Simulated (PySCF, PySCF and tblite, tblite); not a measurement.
# C₆H₄O₃S: telling isomers apart by computed NMR, part 4 of 4

PySCF and tblite. Atoms count from 0. Earlier steps stand in the parts before.

## Step 22: Boltzmann average, isomer B: properties at KT2/pcSseg-1 in dimethylsulfoxide

The job: settings as JSON, then the geometry in Å.

```
{"job": {"study": "conf", "smiles": "O=C1C=C(O)C(=O)C(S)=C1", "search": {"seed": 9188, "n_embed": 90, "ff_keep": 18, "window": 2.5, "nmax": 4, "temps": [250, 298.15, 350], "t_ref": 298.15, "order": 0.0005}, "level": {"nmr": {"xc": "KT2", "basis": "pcSseg-1", "solvent": "dimethylsulfoxide"}, "sp": {"xc": "LC-wPBE", "basis": "6-31+G*", "solvent": "dimethylsulfoxide"}, "alter": {"geometry": "GFN1-xTB"}, "change": "KT2/pcSseg-1; solvent dimethylsulfoxide; energies LC-wPBE/6-31+G*; GFN1-xTB geometries"}, "kind": "conf"}, "charge": 0, "multiplicity": 1}
O     -0.003556     2.836525    -0.716094
C     -0.073283     1.662836    -0.416933
C     -1.353629     0.982983    -0.185875
C     -1.397962    -0.319073     0.143529
O     -2.520760    -1.004838     0.368505
C     -0.161568    -1.149788     0.294304
O     -0.277361    -2.317425     0.592257
C      1.130627    -0.463093     0.062367
S      2.508852    -1.499102     0.260061
C      1.149837     0.842977    -0.267112
H     -2.255169     1.573743    -0.292158
H     -2.265742    -1.926467     0.587916
H      3.437781    -0.590096    -0.010285
H      2.081254     1.370345    -0.442649
```

Standard output:

```text
conformer  sym    E(xTB)   E(DFT)   G(298.15 K)  weight  dipole/D
    1     Cs      0.000    0.000    0.095   0.4598    3.820
    2     Cs      2.593    0.164    0.000   0.5402    2.564

mean shielding (ppm) by class
class atoms           250 K   298.15 K      350 K
  0 O  0           -291.302   -291.239   -291.189
  1 C  1              10.95     10.952     10.954
  2 C  2             82.924     82.938     82.949
  3 C  3             32.966     32.965     32.965
  4 O  4            195.695    195.716    195.732
  5 C  5             13.937     13.919     13.904
  6 O  6           -194.513   -194.477   -194.448
  7 C  7             43.385     43.378     43.373
  8 S  8            546.639    546.243    545.927
  9 C  9              58.69     58.659     58.634
 10 H  10            25.721     25.721     25.721
 11 H  11            23.802     23.801       23.8
 12 H  12            26.665     26.678     26.688
 13 H  13            24.985     24.985     24.986
```

Wall time 4.4 min (1 thread of Intel Xeon at 2.50GHz, shared host). This counts the runs that the step sums up.

Against the first level, at 298 K (shieldings, ppm; largest changes first):

| atoms | wB97X-D/pcSseg-1 in dimethylsulfoxide | KT2/pcSseg-1 in dimethylsulfoxide | change |
| --- | --- | --- | --- |
| O6 | -255.3 | -194.5 | +60.8 |
| O0 | -315.2 | -291.2 | +23.9 |
| O4 | 217.3 | 195.7 | -21.6 |
| C1 | -6.6 | 11.0 | +17.6 |
| C5 | -2.1 | 13.9 | +16.0 |
| C3 | 23.2 | 33.0 | +9.8 |
| C9 | 48.9 | 58.7 | +9.8 |
| C7 | 33.7 | 43.4 | +9.7 |
| C2 | 73.6 | 82.9 | +9.3 |
| S8 | 548 | 546 | -2 |

Weights: from PBE0/def2-SVP in dimethylsulfoxide energies 1: 55 %, 2: 45 %; from LC-wPBE/6-31+G* in dimethylsulfoxide energies 1: 46 %, 2: 54 % (with a dispersion term where the level has one and the same thermal terms, so they don't follow from the SCF energies alone). Times: 6.1 min and 4.4 min.

## Step 23: Assigning the signals

The job: settings as JSON, then the geometry in Å.

```
{"job": {"study": "set", "relation": "regioisomers", "members": [{"smiles": "[O:1]=[C:2]1[CH:3]=[C:4]([SH:5])[C:6](=[O:7])[CH:8]=[C:9]1[OH:10]"}, {"smiles": "[O:1]=[C:2]1[CH:3]=[C:4]([OH:5])[C:6](=[O:7])[C:8]([SH:9])=[CH:10]1"}, {"smiles": "[O:1]=[C:2]1[CH:3]=[CH:4][C:5](=[O:6])[C:7]([SH:8])=[C:9]1[OH:10]"}], "charge": 0, "search": {"seed": 9188, "n_embed": 90, "ff_keep": 18, "window": 2.5, "nmax": 4, "temps": [250, 298.15, 350], "t_ref": 298.15, "order": 0.0005}, "level": {"nmr": {"xc": "wB97X-D", "basis": "pcSseg-1", "solvent": "dimethylsulfoxide"}, "sp": {"xc": "PBE0", "basis": "def2-SVP", "solvent": "dimethylsulfoxide"}}, "dp4": {"C": [2.0, 10], "H": [0.15, 10]}, "second_levels": [{"nmr": {"xc": "KT2", "basis": "pcSseg-1", "solvent": "dimethylsulfoxide"}, "wide": true, "sp": {"xc": "LC-wPBE", "basis": "6-31+G*", "solvent": "dimethylsulfoxide"}, "alter": {"geometry": "GFN1-xTB"}, "change": "KT2/pcSseg-1; solvent dimethylsulfoxide; energies LC-wPBE/6-31+G*; GFN1-xTB geometries"}], "kind": "set"}, "charge": 0, "multiplicity": 1}
O      1.725907     1.971163     0.700855
C      0.896340     1.124123     0.390567
C     -0.520987     1.318001     0.300952
C     -1.341287     0.301512    -0.055079
S     -3.051376     0.450246    -0.185518
C     -0.824776    -1.077460    -0.375649
O     -1.613730    -1.954210    -0.692874
C      0.595967    -1.263722    -0.281482
C      1.416669    -0.251269     0.073674
O      2.730635    -0.356701     0.178526
H     -0.908786     2.299864     0.526808
H     -3.151200    -0.849739    -0.547469
H      0.986363    -2.244506    -0.505700
H      3.059584     0.532225     0.450222
```

Standard output:

```text
isomer  G rel   conformers  SMILES
A     0.000      1   O=C1C=C(S)C(=O)C=C1O
B     3.103      2   O=C1C=C(O)C(=O)C(S)=C1
C     3.195      2   O=C1C=CC(=O)C(S)=C1O

signals of isomer B at the second level: probabilities [0.0, 1.0, 0.0]
```

The 3 candidates (regioisomers), with energies and dipoles from their ensembles above, at 298 K; shieldings at wB97X-D/pcSseg-1 in dimethylsulfoxide:

| isomer | SMILES | conformers | ΔE | ΔG | μ rms (D) |
| --- | --- | --- | --- | --- | --- |
| A | O=C1C=C(S)C(=O)C=C1O | 1 | 0.00 | 0.00 | 0.62 |
| B | O=C1C=C(O)C(=O)C(S)=C1 | 2 | 3.88 | 3.10 | 3.33 |
| C | O=C1C=CC(=O)C(S)=C1O | 2 | 3.77 | 3.19 | 2.89 |

Energies in kcal/mol.

The signals of isomer B, computed at a second level (KT2/pcSseg-1 in dimethylsulfoxide on GFN1-xTB geometries), stand in for a spectrum. The test takes 6 C values, 2 H values (hydrogens on carbon alone). Each candidate's shieldings are matched to them as sorted lists by a straight-line fit, or by a shift alone where signals are few or close (slope 1; a small slope inflates the errors), and the errors are weighed by Student-t tails (C: width 2.0 ppm, H: width 0.15 ppm).

| candidate | C slope | C mean error | C largest | H slope | H mean error | H largest | P(C) | P(H) | P(all) |
| --- | --- | --- | --- | --- | --- | --- | --- | --- | --- |
| A | 1.19 | 5.3 | 11.9 | 1.00 | 0.01 | 0.01 | 0.0 | 55.2 | 0.0 |
| B | 1.11 | 1.6 | 2.8 | 1.00 | 0.03 | 0.03 | 100.0 | 44.6 | 100.0 |
| C | 0.94 | 6.1 | 9.2 | 1.00 | 0.32 | 0.32 | 0.0 | 0.2 | 0.0 |

Errors in ppm, probabilities in per cent.

## Step 24: Outcome

This closing draws on all 4 parts.

| quantity | value |
| --- | --- |
| conformers, isomer A | 1; the first in weight is no. 1 (Cs), 100 % at 298 K |
| root-mean-square dipole, isomer A | 0.62 D |
| averaged 13C shifts, isomer A (wB97X-D/pcSseg-1 in dimethylsulfoxide) | 188.2, 187.4, 171.7, 168.9, 125.4, 107.4 ppm |
| averaged 1H shifts, isomer A (wB97X-D/pcSseg-1 in dimethylsulfoxide) | 8.65, 7.91, 7.14, 6.39 ppm |
| conformers, isomer B | 2; the first in weight is no. 1 (Cs), 55 % at 298 K |
| root-mean-square dipole, isomer B | 3.33 D |
| averaged 13C shifts, isomer B (wB97X-D/pcSseg-1 in dimethylsulfoxide) | 194.6, 190.1, 164.8, 154.3, 139.1, 114.4 ppm |
| averaged 1H shifts, isomer B (wB97X-D/pcSseg-1 in dimethylsulfoxide) | 7.52, 7.00, 6.21, 5.55 ppm |
| conformers, isomer C | 2; the first in weight is no. 1 (Cs), 80 % at 298 K |
| root-mean-square dipole, isomer C | 2.89 D |
| averaged 13C shifts, isomer C (wB97X-D/pcSseg-1 in dimethylsulfoxide) | 191.5, 191.3, 158.1, 148.2, 142.9, 125.5 ppm |
| averaged 1H shifts, isomer C (wB97X-D/pcSseg-1 in dimethylsulfoxide) | 7.68, 7.20, 7.10, 5.77 ppm |
| lowest in free energy | isomer A |
| signals of B (KT2/pcSseg-1 in dimethylsulfoxide on GFN1-xTB geometries) | best fit B, 100 % |

**Reading.** The search found one conformer for isomer A in the window, so the averages are its own values. Protons on O, N, S or Se exchange and bind to solvent, so their values hold for the lone molecule only. At 298 K conformer 1 holds 55 % of the ensemble for isomer B (58 % at 250 K, 53 % at 350 K). Among conformers of isomer B over 5 %, H12 differs by 1.79 ppm, while the average moves by 0.09 ppm from 250 to 350 K. Conformer 1 leads for isomer C with 80 % at 298 K, and its share goes from 85 % at 250 K to 76 % at 350 K. Among conformers of isomer C over 5 %, H12 differs by 1.39 ppm, while the average moves by 0.13 ppm from 250 to 350 K. The test names the right isomer, B, with 100 %. The stand-in spectrum is computed, so it shares conformers and some errors with the candidates; a measured one would test harder.
